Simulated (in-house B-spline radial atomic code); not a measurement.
**Ag¹⁴⁺: excited configurations**

Wanted: excitation energies of Ag¹⁴⁺ as differences of total energies (ΔSCF).

Method: Dirac-Hartree-Fock, average of configuration, Fermi nucleus, basis-set limit. Code: in-house B-spline radial atomic code version 1.

## 1. The atom as given

| Item | Value |
| --- | --- |
| element | silver (Z = 47) |
| charge | +14 |
| electrons | 33 |
| configuration | [Ar] 3d10 4s2 4p3 |
| Hamiltonian | Dirac-Coulomb |
| nucleus | Fermi, rms radius 4.545 fm |

Outer shells as boxes (Hund's rule):

[Ar] 3d10 4s2 4p3
```
[Ar] core
3d [↑↓][↑↓][↑↓][↑↓][↑↓]
4s [↑↓]
4p [↑ ][↑ ][↑ ]
```

The boxes draw the filling by Hund's rule, which heavy ions in jj coupling don't follow; these runs average over all states of the configuration.

The run's settings:

```ini
Z = 47
electrons = 33.0
configuration = [Ar] 3d10 4s2 4p3
hamiltonian = dirac
method = hf
spin_polarised = False
nucleus = fermi
rms_radius = 4.5454
mass_number = 107
atomic_mass = 106.905091509
speed_of_light = 137.035999084
```

From the earlier run of the reference: total energy -5245.584059 hartree. Levels, eight at most:

| orbital | occupation | energy (eV) | <r> (bohr) |
| --- | --- | --- | --- |
| 3s1/2 | 2 | -1067.21 | 0.3637 |
| 3p1/2 | 2 | -952.50 | 0.3561 |
| 3p3/2 | 4 | -919.89 | 0.3663 |
| 3d3/2 | 4 | -720.38 | 0.3383 |
| 3d5/2 | 6 | -713.87 | 0.3416 |
| 4s1/2 | 2 | -393.44 | 0.8243 |
| 4p1/2 | 1 | -354.55 | 0.8494 |
| 4p3/2 | 2 | -347.33 | 0.8664 |

## 2. Configuration [Ar] 3d10 4s2 4p2 8s1

Settings: those of step 1 with these lines changed.

```diff
@@ -2,3 +2,3 @@
 electrons = 33.0
-configuration = [Ar] 3d10 4s2 4p3
+configuration = [Ar] 3d10 4s2 4p2 8s1
 hamiltonian = dirac
```

From the run's result record (rounded, not every field):

```text
{
  "status": "converged",
  "scf [iteration, energy, orbital gradient]": [
    [1, -5193.58623476, 2.53],
    [2, -5230.81774079, 0.883],
    [3, -5234.58267989, 0.313],
    [4, -5235.05919387, 0.11],
    [5, -5235.11834913, 0.0323],
    [6, -5235.12487777, 0.000452],
    [7, -5235.12487951, 6.85e-05],
    [8, -5235.12487952, 2.47e-06],
    [9, -5235.12487952, 3.7e-08]
  ],
  "energy [hartree]": {"total": -5235.12487952, "kinetic": 5483.00154918, "nuclear": -12262.5192125, "coulomb": 1678.80248151, "exact_exchange": -134.409697746},
  "breit [hartree]": {"gaunt": 3.943175, "retardation": -0.3962534, "frequency_dependence": -0.03057633},
  "qed [hartree]": {"self_energy": 2.687819, "uehling": -0.333845, "wichmann_kroll": 0.006173362},
  "recoil [hartree]": 0.01868551,
  "total_with_corrections [hartree]": -5229.22970137,
  "orbitals [hartree, bohr; first row names the columns]": [
    ["name", "occ", "eps", "<r>"],
    ["1s1/2", 2.0, -956.63691, 0.031101],
    ["2s1/2", 2.0, -155.30893, 0.1342],
    ["2p1/2", 2.0, -144.86672, 0.11411],
    ["2p3/2", 4.0, -138.38255, 0.11913],
    ["3s1/2", 2.0, -40.153477, 0.36325],
    ["3p1/2", 2.0, -35.932701, 0.3557],
    ["3p3/2", 4.0, -34.731223, 0.36578],
    ["3d3/2", 4.0, -27.418053, 0.33753],
    ["3d5/2", 6.0, -27.177762, 0.3408],
    ["4s1/2", 2.0, -15.11474, 0.81615],
    ["4p1/2", 0.66667, -13.748095, 0.83892],
    ["4p3/2", 1.3333, -13.47575, 0.8553],
    ["8s1/2", 1.0, -2.3781959, 4.7441]
  ],
  "sum_r [bohr^k]": {"-1": 260.9069, "1": 15.40737, "2": 30.88892},
  "energy_minus_base [hartree]": 10.4591793,
  "energy_minus_base_with_corrections [hartree]": 10.4528486
}
```

Run time: 1 s. Hardware: 1 thread, shared host.

energy_minus_base is the energy less that of the reference run.

## 3. [Ne] 3s2 3p5 3d10 4s2 4p3 8d1

Settings: those of step 2 with these lines changed.

```diff
@@ -2,3 +2,3 @@
 electrons = 33.0
-configuration = [Ar] 3d10 4s2 4p2 8s1
+configuration = [Ne] 3s2 3p5 3d10 4s2 4p3 8d1
 hamiltonian = dirac
```

Results of the run:

```text
{
  "status": "converged",
  "scf [iteration, energy, orbital gradient]": [
    [1, -5169.59365726, 2.4],
    [2, -5209.39692007, 0.862],
    [3, -5213.08458932, 0.307],
    [4, -5213.56871001, 0.107],
    [5, -5213.63234934, 0.0324],
    [6, -5213.63867684, 0.000743],
    [7, -5213.63868115, 7.03e-05],
    [8, -5213.63868117, 2.87e-06],
    [9, -5213.63868117, 5.74e-08]
  ],
  "energy [hartree]": {"total": -5213.63868117, "kinetic": 5460.73943129, "nuclear": -12190.8329517, "coulomb": 1647.07571714, "exact_exchange": -130.620877845},
  "breit [hartree]": {"gaunt": 3.911776, "retardation": -0.39188, "frequency_dependence": -0.03012099},
  "qed [hartree]": {"self_energy": 2.687928, "uehling": -0.3339627, "wichmann_kroll": 0.006175387},
  "recoil [hartree]": 0.01865948,
  "total_with_corrections [hartree]": -5207.77010606,
  "orbitals [hartree, bohr; first row names the columns]": [
    ["name", "occ", "eps", "<r>"],
    ["1s1/2", 2.0, -958.11338, 0.031098],
    ["2s1/2", 2.0, -156.53276, 0.13412],
    ["2p1/2", 2.0, -146.11329, 0.11416],
    ["2p3/2", 4.0, -139.62061, 0.11918],
    ["3s1/2", 2.0, -40.81849, 0.3614],
    ["3p1/2", 1.6667, -36.791497, 0.35247],
    ["3p3/2", 3.3333, -35.576453, 0.3623],
    ["3d3/2", 4.0, -28.260992, 0.3338],
    ["3d5/2", 6.0, -28.017456, 0.33696],
    ["4s1/2", 2.0, -15.470425, 0.80615],
    ["4p1/2", 1.0, -14.013382, 0.82834],
    ["4p3/2", 2.0, -13.729453, 0.84463],
    ["8d3/2", 0.4, -2.0786867, 5.2289],
    ["8d5/2", 0.6, -2.0748509, 5.2389]
  ],
  "sum_r [bohr^k]": {"-1": 259.3816, "1": 16.27513, "2": 37.03345},
  "energy_minus_base [hartree]": 31.9453776,
  "energy_minus_base_with_corrections [hartree]": 31.9124439
}
```

Wall time 1.2 s (1 thread, shared host).

## 4. Run with [Ar] 3d9 4s2 4p3 6f1

Settings: those of step 3 with these lines changed.

```diff
@@ -2,3 +2,3 @@
 electrons = 33.0
-configuration = [Ne] 3s2 3p5 3d10 4s2 4p3 8d1
+configuration = [Ar] 3d9 4s2 4p3 6f1
 hamiltonian = dirac
```

Results of the run:

```text
{
  "status": "converged",
  "scf [iteration, energy, orbital gradient]": [
    [1, -5179.81163939, 2.67],
    [2, -5218.9752957, 0.844],
    [3, -5222.36103356, 0.309],
    [4, -5222.81356882, 0.112],
    [5, -5222.87501668, 0.0307],
    [6, -5222.88072608, 0.00055],
    [7, -5222.88072806, 6.56e-05],
    [8, -5222.88072808, 2.63e-06],
    [9, -5222.88072808, 4.94e-08]
  ],
  "energy [hartree]": {"total": -5222.88072808, "kinetic": 5471.32556351, "nuclear": -12214.6199317, "coulomb": 1651.74866758, "exact_exchange": -131.335027435},
  "breit [hartree]": {"gaunt": 3.940481, "retardation": -0.3964558, "frequency_dependence": -0.03081827},
  "qed [hartree]": {"self_energy": 2.689336, "uehling": -0.3339651, "wichmann_kroll": 0.006175641},
  "recoil [hartree]": 0.01871144,
  "total_with_corrections [hartree]": -5216.98726375,
  "orbitals [hartree, bohr; first row names the columns]": [
    ["name", "occ", "eps", "<r>"],
    ["1s1/2", 2.0, -957.71115, 0.031103],
    ["2s1/2", 2.0, -156.44863, 0.13414],
    ["2p1/2", 2.0, -146.00772, 0.11405],
    ["2p3/2", 4.0, -139.52232, 0.11905],
    ["3s1/2", 2.0, -40.824972, 0.36093],
    ["3p1/2", 2.0, -36.60387, 0.3529],
    ["3p3/2", 4.0, -35.381856, 0.36279],
    ["3d3/2", 3.6, -28.218668, 0.33311],
    ["3d5/2", 5.4, -27.972963, 0.33627],
    ["4s1/2", 2.0, -15.305865, 0.80626],
    ["4p1/2", 1.0, -13.853467, 0.82759],
    ["4p3/2", 2.0, -13.57014, 0.84385],
    ["6f5/2", 0.42857, -3.4118145, 2.8869],
    ["6f7/2", 0.57143, -3.410395, 2.8885]
  ],
  "sum_r [bohr^k]": {"-1": 259.8877, "1": 13.94434, "2": 15.8601},
  "energy_minus_base [hartree]": 22.7033307,
  "energy_minus_base_with_corrections [hartree]": 22.6952863
}
```

It took 1.2 s on 1 thread, shared host.

## 5. [Ne] 3s2 3p5 3d10 4s2 4p3 8s1

Settings: those of step 4 with these lines changed.

```diff
@@ -2,3 +2,3 @@
 electrons = 33.0
-configuration = [Ar] 3d9 4s2 4p3 6f1
+configuration = [Ne] 3s2 3p5 3d10 4s2 4p3 8s1
 hamiltonian = dirac
```

Results of the run:

```text
{
  "status": "converged",
  "scf [iteration, energy, orbital gradient]": [
    [1, -5169.8642522, 2.4],
    [2, -5209.82548943, 0.859],
    [3, -5213.40855352, 0.308],
    [4, -5213.88227037, 0.109],
    [5, -5213.94602031, 0.0318],
    [6, -5213.95202044, 0.000676],
    [7, -5213.95202424, 7.28e-05],
    [8, -5213.95202426, 2.83e-06],
    [9, -5213.95202426, 4.93e-08]
  ],
  "energy [hartree]": {"total": -5213.95202426, "kinetic": 5461.10701205, "nuclear": -12192.0845052, "coulomb": 1647.65304607, "exact_exchange": -130.627577178},
  "breit [hartree]": {"gaunt": 3.912034, "retardation": -0.3918845, "frequency_dependence": -0.03011789},
  "qed [hartree]": {"self_energy": 2.688344, "uehling": -0.3340104, "wichmann_kroll": 0.00617626},
  "recoil [hartree]": 0.01866326,
  "total_with_corrections [hartree]": -5208.08281942,
  "orbitals [hartree, bohr; first row names the columns]": [
    ["name", "occ", "eps", "<r>"],
    ["1s1/2", 2.0, -958.09326, 0.031098],
    ["2s1/2", 2.0, -156.51678, 0.13412],
    ["2p1/2", 2.0, -146.09613, 0.11416],
    ["2p3/2", 4.0, -139.60351, 0.11918],
    ["3s1/2", 2.0, -40.801797, 0.36138],
    ["3p1/2", 1.6667, -36.773707, 0.35246],
    ["3p3/2", 3.3333, -35.558599, 0.36229],
    ["3d3/2", 4.0, -28.242826, 0.3338],
    ["3d5/2", 6.0, -27.999271, 0.33695],
    ["4s1/2", 2.0, -15.45299, 0.80601],
    ["4p1/2", 1.0, -13.994548, 0.82833],
    ["4p3/2", 2.0, -13.710616, 0.84461],
    ["8s1/2", 1.0, -2.3897164, 4.7221]
  ],
  "sum_r [bohr^k]": {"-1": 259.4083, "1": 15.76192, "2": 31.16558},
  "energy_minus_base [hartree]": 31.6320346,
  "energy_minus_base_with_corrections [hartree]": 31.5997306
}
```

Run time: 1 s. Hardware: 1 thread, shared host.

## 6. [Ar] 3d10 4s1 4p3 8s1

Settings: those of step 5 with these lines changed.

```diff
@@ -2,3 +2,3 @@
 electrons = 33.0
-configuration = [Ne] 3s2 3p5 3d10 4s2 4p3 8s1
+configuration = [Ar] 3d10 4s1 4p3 8s1
 hamiltonian = dirac
```

Results of the run:

```text
{
  "status": "converged",
  "scf [iteration, energy, orbital gradient]": [
    [1, -5191.97887495, 2.57],
    [2, -5229.24496657, 0.882],
    [3, -5232.98260815, 0.315],
    [4, -5233.45488278, 0.111],
    [5, -5233.5136443, 0.0321],
    [6, -5233.52012272, 0.000735],
    [7, -5233.52012753, 0.000509],
    [8, -5233.52012759, 0.000182],
    [9, -5233.5201276, 2.49e-05],
    [10, -5233.5201276, 7.19e-07],
    [11, -5233.5201276, 1.13e-07]
  ],
  "energy [hartree]": {"total": -5233.5201276, "kinetic": 5480.86275872, "nuclear": -12257.7738015, "coulomb": 1677.03471282, "exact_exchange": -133.643797623},
  "breit [hartree]": {"gaunt": 3.945437, "retardation": -0.3971781, "frequency_dependence": -0.03078789},
  "qed [hartree]": {"self_energy": 2.681592, "uehling": -0.3330976, "wichmann_kroll": 0.006159722},
  "recoil [hartree]": 0.01865084,
  "total_with_corrections [hartree]": -5227.62935133,
  "orbitals [hartree, bohr; first row names the columns]": [
    ["name", "occ", "eps", "<r>"],
    ["1s1/2", 2.0, -956.6593, 0.031102],
    ["2s1/2", 2.0, -155.32728, 0.13422],
    ["2p1/2", 2.0, -144.90147, 0.11411],
    ["2p3/2", 4.0, -138.41767, 0.11913],
    ["3s1/2", 2.0, -40.163837, 0.36386],
    ["3p1/2", 2.0, -35.976105, 0.3556],
    ["3p3/2", 4.0, -34.774313, 0.36566],
    ["3d3/2", 4.0, -27.458105, 0.33748],
    ["3d5/2", 6.0, -27.217706, 0.34074],
    ["4s1/2", 1.0, -15.243588, 0.81681],
    ["4p1/2", 1.0, -13.691347, 0.83937],
    ["4p3/2", 2.0, -13.417533, 0.85603],
    ["8s1/2", 1.0, -2.396634, 4.7413]
  ],
  "sum_r [bohr^k]": {"-1": 260.8059, "1": 15.44081, "2": 30.95298},
  "energy_minus_base [hartree]": 12.0639312,
  "energy_minus_base_with_corrections [hartree]": 12.0531987
}
```

Wall time 1.2 s (1 thread, shared host).

Radial density 4πr²n(r) and radial functions P(r) = rR(r):

| r (bohr) | 4πr²n | 4s1/2 | 4p3/2 | 8s1/2 |
| --- | --- | --- | --- | --- |
| 0.00322 | 9.143 | 0.1415 | 0.0061 | 0.0293 |
| 0.00505 | 17.93 | 0.1964 | 0.0141 | 0.0406 |
| 0.00792 | 31.93 | 0.2566 | 0.0319 | 0.0531 |
| 0.0124 | 48.90 | 0.3013 | 0.0694 | 0.0623 |
| 0.0195 | 60.24 | 0.2862 | 0.1429 | 0.0590 |
| 0.0305 | 56.96 | 0.1469 | 0.2642 | 0.0299 |
| 0.0479 | 52.55 | -0.1510 | 0.4150 | -0.0320 |
| 0.0751 | 69.29 | -0.4628 | 0.4747 | -0.0957 |
| 0.118 | 70.52 | -0.3830 | 0.2141 | -0.0746 |
| 0.185 | 49.46 | 0.3126 | -0.4053 | 0.0735 |
| 0.290 | 59.77 | 0.7610 | -0.7138 | 0.1393 |
| 0.454 | 31.69 | -0.1727 | 0.1077 | -0.1049 |
| 0.712 | 9.447 | -1.3019 | 1.2040 | -0.1299 |
| 1.12 | 3.208 | -0.8106 | 0.9053 | 0.3345 |
| 1.75 | 0.1584 | -0.1242 | 0.1617 | -0.2623 |
| 2.74 | 0.06281 | 0.0075 | 0.0041 | 0.2504 |
| 4.30 | 0.08335 | -0.0109 | 0.0000 | -0.2885 |
| 6.75 | 0.1009 | -0.0119 | 0.0000 | -0.3174 |
| 10.6 | 1.187e-05 | -0.0001 | 0.0000 | -0.0034 |
| 16.6 | 1.726e-09 | 0.0000 | 0.0000 | 0.0000 |

On the record's full grid the radial density has clear maxima near r = 0.024, 0.094, 0.29, 3.4, 5.4 bohr.

X-ray form factor of the spherical density:

| sinθ/λ (1/Å) | f (electrons) |
| --- | --- |
| 0 | 33.000 |
| 0.1 | 31.643 |
| 0.2 | 30.433 |
| 0.3 | 28.565 |
| 0.4 | 26.491 |
| 0.6 | 22.148 |
| 0.8 | 18.357 |
| 1 | 15.221 |
| 1.4 | 10.417 |
| 1.8 | 7.510 |
| 2.5 | 5.368 |
| 4 | 3.207 |
| 6 | 1.634 |

## 7. The excitation energies

| net move | configuration | energy above the reference (eV) | with Breit, QED, recoil (eV) | largest <r> (bohr) |
| --- | --- | --- | --- | --- |
| 4p → 8s | [Ar] 3d10 4s2 4p2 8s1 | 284.61 | 284.44 | 4.74 |
| 4s → 8s | [Ar] 3d10 4s1 4p3 8s1 | 328.28 | 327.98 | 4.74 |
| 3d → 6f | [Ar] 3d9 4s2 4p3 6f1 | 617.79 | 617.57 | 2.89 |
| 3p → 8s | [Ne] 3s2 3p5 3d10 4s2 4p3 8s1 | 860.75 | 859.87 | 4.72 |
| 3p → 8d | [Ne] 3s2 3p5 3d10 4s2 4p3 8d1 | 869.28 | 868.38 | 5.24 |

Quantum defects of the promoted electron, δ = n − ζ/√(−2ε) with ζ = 15 and ε its orbital energy in hartree:

| promotion | δ |
| --- | --- |
| 4p → 8s | 1.122 |
| 4s → 8s | 1.149 |
| 3d → 6f | 0.257 |
| 3p → 8s | 1.139 |
| 3p → 8d | 0.639 |

At the bottom stands 4p → 8s (284.61 eV), at the top 3p → 8d (869.28 eV). Koopmans' estimate of the ionisation threshold is 347.33 eV; 3 configurations exceed it by over 2 % and could autoionise. Two partly filled shells share a symmetry and can mix in the average, which may lower the energy, for: 4s → 8s; 3p → 8s; 3p → 8d. These are averages over configurations, without correlation, not spectroscopic levels.
